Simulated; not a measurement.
# CH5N2Sb, SMILES C=[N][SbH][NH2]: a rigid scan of one bond angle

Computed with the DFT code, driven from Python.

`bend_ch5n2sb.py`
```python
import dft as az
from ase import Atoms

params = {
    "basis": "def2-SVP",
    "xc": "B3LYP",
    "fmax": 0.02,
}


def main() -> None:
    atoms = Atoms(["C", "N", "Sb", "N", "H", "H", "H", "H", "H"], positions=[
        [-0.2737, 1.2881, -1.2823],
        [0.6378, 0.5106, -1.0878],
        [1.1334, -0.059, 0.8298],
        [-0.4455, -1.2799, 0.9966],
        [-0.5766, 1.6111, -2.3259],
        [-0.8868, 1.761, -0.4651],
        [2.1827, -1.3823, 0.2428],
        [-1.2959, -0.645, 1.1718],
        [-0.3868, -1.8509, 1.903],
    ])

    first = (
        az.Crystal.molecule_from_ase(atoms).calculation()
        .basis(gaussian=params["basis"])
        .functional(params["xc"])
        .relax(force_tolerance=params["fmax"], max_steps=80)
    )
    atoms.positions = first.run().report["positions_ang"]

    rows = []
    for angle in [90, 100, 110, 120, 135, 150, 165, 179]:
        bent = atoms.copy()
        bent.set_angle(2, 1, 0, angle, indices=[0, 4, 5])
        job = (
            az.Crystal.molecule_from_ase(bent).calculation()
            .basis(gaussian=params["basis"])
            .functional(params["xc"])
        )
        rows.append((angle, job.run().report["free_energy_ev"]))
    floor = min(e for _, e in rows)
    for angle, e in rows:
        print(f"angle Sb2-N1-C0 = {angle:3d} deg   {1000 * (e - floor):9.1f} meV")


if __name__ == "__main__":
    main()
```

```console
$ python bend_ch5n2sb.py
angle Sb2-N1-C0 =  90 deg      1531.0 meV
angle Sb2-N1-C0 = 100 deg       468.7 meV
angle Sb2-N1-C0 = 110 deg        73.1 meV
angle Sb2-N1-C0 = 120 deg         0.0 meV
angle Sb2-N1-C0 = 135 deg       145.4 meV
angle Sb2-N1-C0 = 150 deg       388.2 meV
angle Sb2-N1-C0 = 165 deg       602.4 meV
angle Sb2-N1-C0 = 179 deg       704.0 meV
```

The scan is rigid, and the energies are electronic, in a modest basis. The zero is the lowest point of the grid, which needn't be the minimum. def2 sets replace the cores of elements past krypton by effective core potentials. b3lyp holds the VWN-RPA fit, as in Gaussian; the form of ORCA and Turbomole is b3lyp5. Run time: 2.2 min on 1 thread of Arm Neoverse V1, with other jobs on the host, peak memory 0.27 GiB.
